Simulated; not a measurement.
Write a Python script for the program, Python API that makes energies of removing a hydrogen of C₂H₆FNS, SMILES CSC(N)F. Level of theory (for the species named): B3LYP, def2-SVPD basis, multiplicity 1.

```xyz
11

C    -1.2681    1.2408    0.5375
S    -0.3509    0.7515   -0.9029
C     0.6874   -0.4182   -0.0748
N     1.5528   -1.1547   -1.0347
F    -0.0301   -1.3329    0.5900
H    -0.6650    1.7244    1.2934
H    -1.8539    0.4488    0.9450
H    -1.9874    2.0732    0.2051
H     1.3835    0.1012    0.6931
H     1.8063   -2.0029   -0.5344
H     0.7908   -1.4882   -1.6967
```

Script `c2h6fns_bde.py`:
```python
# -*- coding: utf-8 -*-
'''X-H bond energies of C2H6FNS without relaxation.'''

import logging
import sys

import dft as az

logging.basicConfig(stream=sys.stdout, format='%(name)s: %(message)s')
logger = logging.getLogger('calc')
logger.setLevel(logging.INFO)

config = {
    'basis_set': 'def2-SVPD',
    'xc': 'B3LYP',
}


def total_energy(molecule, charge=0, unpaired=0):
    calc = molecule.calculation().basis(gaussian=config['basis_set']).functional(config['xc'])
    if charge:
        calc = calc.charge(charge)
    if unpaired:
        calc = calc.spin('collinear', total=unpaired)
    report = calc.run(threads=1, backend='cpu').report
    if report['published_state_doubts']:
        print('  doubts:', report['published_state_doubts'])
    return report['free_energy_ev']

def without(molecule, index):
    rest = az.Crystal.molecule()
    for i, site in enumerate(molecule.cartesian_sites):
        if i != index:
            rest = rest.atom(site.symbol, site.position_ang)
    return rest

geometry = (
    az.Crystal.molecule()
    .atom('C', (-1.2681, 1.2408, 0.5375))
    .atom('S', (-0.3509, 0.7515, -0.9029))
    .atom('C', (0.6874, -0.4182, -0.0748))
    .atom('N', (1.5528, -1.1547, -1.0347))
    .atom('F', (-0.0301, -1.3329, 0.59))
    .atom('H', (-0.665, 1.7244, 1.2934))
    .atom('H', (-1.8539, 0.4488, 0.945))
    .atom('H', (-1.9874, 2.0732, 0.2051))
    .atom('H', (1.3835, 0.1012, 0.6931))
    .atom('H', (1.8063, -2.0029, -0.5344))
    .atom('H', (0.7908, -1.4882, -1.6967))
)

whole = total_energy(geometry, 0)
hydrogen = total_energy(az.Crystal.molecule().atom('H', (0, 0, 0)), 0, 1)
logger.info(f'E(molecule) = {whole:.5f} eV, E(H) = {hydrogen:.5f} eV')
for index in [7, 8, 10]:
    radical = total_energy(without(geometry, index), 0, 1)
    logger.info(f'H{index}: homolysis {(radical + hydrogen - whole):.3f} eV')
```

```console
$ python c2h6fns_bde.py
calc: E(molecule) = -17206.53558 eV, E(H) = -13.63995 eV
calc: H7: homolysis 4.827 eV
calc: H8: homolysis 4.425 eV
calc: H10: homolysis 4.629 eV
```

What to keep in mind:
- Total energies depend on the basis set; only differences at equal settings carry meaning.
- The geometry is a force-field or estimated start, not a minimum of this method, and the basis set is short of its limit. All parts are taken at fixed geometry, without zero-point energy.
- b3lyp holds the VWN-RPA fit, as in Gaussian; the form of ORCA and Turbomole is b3lyp5.
- The whole script took 52 s on 1 thread of Arm Neoverse V1, on a shared host, peak memory 0.49 GiB.
